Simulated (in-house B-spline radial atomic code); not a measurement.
# Xe⁴⁴⁺: binding energies from hole states

How tightly is each shell of Xe⁴⁴⁺ bound, and how much do the other electrons relax when one leaves?

Program: in-house B-spline radial atomic code version 1. Level of theory: Dirac-Hartree-Fock, average of configuration, Fermi nucleus, basis-set limit. These are calculated values, not measurements, unless marked.

**1. The system**

| Property | Result |
| --- | --- |
| element | xenon (Z = 54) |
| charge | +44 |
| electrons | 10 |
| configuration | [He] 2s2 2p6 |
| Hamiltonian | Dirac-Coulomb |
| nucleus | Fermi, rms radius 4.786 fm |

The outer shells:

[He] 2s2 2p6
```
[He] core
2s [↑↓]
2p [↑↓][↑↓][↑↓]
```

Input settings:

```ini
Z = 54
electrons = 10.0
configuration = [He] 2s2 2p6
hamiltonian = dirac
method = hf
spin_polarised = False
nucleus = fermi
rms_radius = 4.7859
mass_number = 132
atomic_mass = 131.90415508346
speed_of_light = 137.035999084
```

From the earlier run of the reference: total energy -5566.584647 hartree. Levels, eight at most:

```
orbital  occupation  energy (eV)  <r> (bohr)
  1s1/2           2     -37774.2     0.02662
  2s1/2           2     -8317.64      0.1118
  2p1/2           2     -8011.89     0.09418
  2p3/2           4     -7672.10     0.09958
```

**2. The 1s hole**

Settings: those of step 1 with these lines changed.

```diff
@@ -1,4 +1,4 @@
 Z = 54
-electrons = 10.0
-configuration = [He] 2s2 2p6
+electrons = 9.0
+configuration = 1s1 2s2 2p6
 hamiltonian = dirac
```

Results of the run (chosen fields of its result record, rounded):

```text
status: converged
iterations: 7
energy [hartree]: {"total": -4179.18277896, "kinetic": 4477.93083076, "nuclear": -8993.98656561, "coulomb": 392.11110695, "exact_exchange": -55.2381510574}
breit [hartree]: {"gaunt": 1.932667, "retardation": -0.2338096, "frequency_dependence": -0.02939033}
qed [hartree]: {"self_energy": 2.469157, "uehling": -0.337876, "wichmann_kroll": 0.007995393}
recoil [hartree]: 0.01463201
total_with_corrections [hartree]: -4175.35940368
orbitals [hartree, bohr; first row names the columns]:
  - ["name", "occ", "eps", "<r>"]
  - ["1s1/2", 1.0, -1422.2115, 0.026525]
  - ["2s1/2", 2.0, -316.15259, 0.11026]
  - ["2p1/2", 2.0, -306.82845, 0.092392]
  - ["2p3/2", 4.0, -293.53406, 0.097814]
sum_r [bohr^k]: {"-1": 166.5578, "1": 0.8230805, "2": 0.09686692}
energy_minus_base [hartree]: 1387.40187
energy_minus_base_with_corrections [hartree]: 1382.93098
```

Run time: 0.18 s. Hardware: 1 thread, shared host.

energy_minus_base is the energy less that of the reference run.

**3. The 2s hole**

Settings: those of step 2 with these lines changed.

```diff
@@ -2,3 +2,3 @@
 electrons = 9.0
-configuration = 1s1 2s2 2p6
+configuration = 1s2 2s1 2p6
 hamiltonian = dirac
```

From the record:

```text
status: converged
iterations: 7
energy [hartree]: {"total": -5261.00163097, "kinetic": 5645.67365139, "nuclear": -11294.6199585, "coulomb": 467.471949733, "exact_exchange": -79.5272736078}
breit [hartree]: {"gaunt": 4.781616, "retardation": -0.4265195, "frequency_dependence": -0.0575139}
qed [hartree]: {"self_energy": 4.02347, "uehling": -0.5639853, "wichmann_kroll": 0.0133539}
recoil [hartree]: 0.01654067
total_with_corrections [hartree]: -5253.21466911
orbitals [hartree, bohr; first row names the columns]:
  - ["name", "occ", "eps", "<r>"]
  - ["1s1/2", 2.0, -1398.5855, 0.026623]
  - ["2s1/2", 1.0, -313.62254, 0.11112]
  - ["2p1/2", 2.0, -302.1658, 0.09354]
  - ["2p3/2", 4.0, -289.48298, 0.098894]
sum_r [bohr^k]: {"-1": 209.1638, "1": 0.7470198, "2": 0.08521714}
energy_minus_base [hartree]: 305.583016
energy_minus_base_with_corrections [hartree]: 305.075717
```

Run time: 0.17 s. Hardware: 1 thread, shared host.

**4. The 2p1/2 hole**

In configurations, a minus sign after the shell means j = l − 1/2 and a plus sign j = l + 1/2; the count of electrons follows.

Settings: those of step 3 with these lines changed.

```diff
@@ -2,3 +2,3 @@
 electrons = 9.0
-configuration = 1s2 2s1 2p6
+configuration = 1s2 2s2 2p-1 2p+4
 hamiltonian = dirac
```

From the record:

```text
status: converged
iterations: 7
energy [hartree]: {"total": -5272.28545414, "kinetic": 5659.65076115, "nuclear": -11309.70095, "coulomb": 457.685167612, "exact_exchange": -79.9204328702}
breit [hartree]: {"gaunt": 4.538937, "retardation": -0.3867447, "frequency_dependence": -0.05497045}
qed [hartree]: {"self_energy": 4.270893, "uehling": -0.5956916, "wichmann_kroll": 0.01409024}
recoil [hartree]: 0.01755851
total_with_corrections [hartree]: -5264.48138151
orbitals [hartree, bohr; first row names the columns]:
  - ["name", "occ", "eps", "<r>"]
  - ["1s1/2", 2.0, -1400.4667, 0.026601]
  - ["2s1/2", 2.0, -313.40336, 0.11107]
  - ["2p1/2", 1.0, -303.90851, 0.093315]
  - ["2p3/2", 4.0, -290.71804, 0.098698]
sum_r [bohr^k]: {"-1": 209.4434, "1": 0.763454, "2": 0.08879837}
energy_minus_base [hartree]: 294.299193
energy_minus_base_with_corrections [hartree]: 293.809004
```

It took 0.17 s on 1 thread, shared host.

**5. The 2p3/2 hole**

Settings: those of step 4 with these lines changed.

```diff
@@ -2,3 +2,3 @@
 electrons = 9.0
-configuration = 1s2 2s2 2p-1 2p+4
+configuration = 1s2 2s2 2p-2 2p+3
 hamiltonian = dirac
```

From the record:

```text
status: converged
iterations: 7
energy [hartree]: {"total": -5284.75261886, "kinetic": 5699.60285565, "nuclear": -11365.0866111, "coulomb": 461.175399034, "exact_exchange": -80.4442624439}
breit [hartree]: {"gaunt": 4.703694, "retardation": -0.3864112, "frequency_dependence": -0.04176538}
qed [hartree]: {"self_energy": 4.24925, "uehling": -0.5967533, "wichmann_kroll": 0.01411806}
recoil [hartree]: 0.01746092
total_with_corrections [hartree]: -5276.79302515
orbitals [hartree, bohr; first row names the columns]:
  - ["name", "occ", "eps", "<r>"]
  - ["1s1/2", 2.0, -1399.6734, 0.026606]
  - ["2s1/2", 2.0, -313.20559, 0.11112]
  - ["2p1/2", 2.0, -303.20128, 0.093424]
  - ["2p3/2", 3.0, -290.62033, 0.098746]
sum_r [bohr^k]: {"-1": 210.469, "1": 0.7585267, "2": 0.08776813}
energy_minus_base [hartree]: 281.832028
energy_minus_base_with_corrections [hartree]: 281.49736
```

Run time: 0.17 s. Hardware: 1 thread, shared host.

**6. Binding energies**

| hole | ΔSCF (eV) | with Breit, QED, recoil (eV) | −ε of the parent (eV) | −ε less ΔSCF (eV) |
| --- | --- | --- | --- | --- |
| 1s | 37753.1 | 37631.5 | 37774.2 | 21.11 |
| 2s | 8315.34 | 8301.53 | 8317.64 | 2.31 |
| 2p1/2 | 8008.29 | 7994.95 | 8011.89 | 3.60 |
| 2p3/2 | 7669.04 | 7659.93 | 7672.10 | 3.06 |

What this shows: Relaxation of the remaining electrons brings each binding energy under −ε, by 21.1 eV for 1s and 3.06 eV for 2p3/2. The spin-orbit splitting of the 2p hole is 335.02 eV with those corrections. Values are for the free ion, measured from the vacuum level.
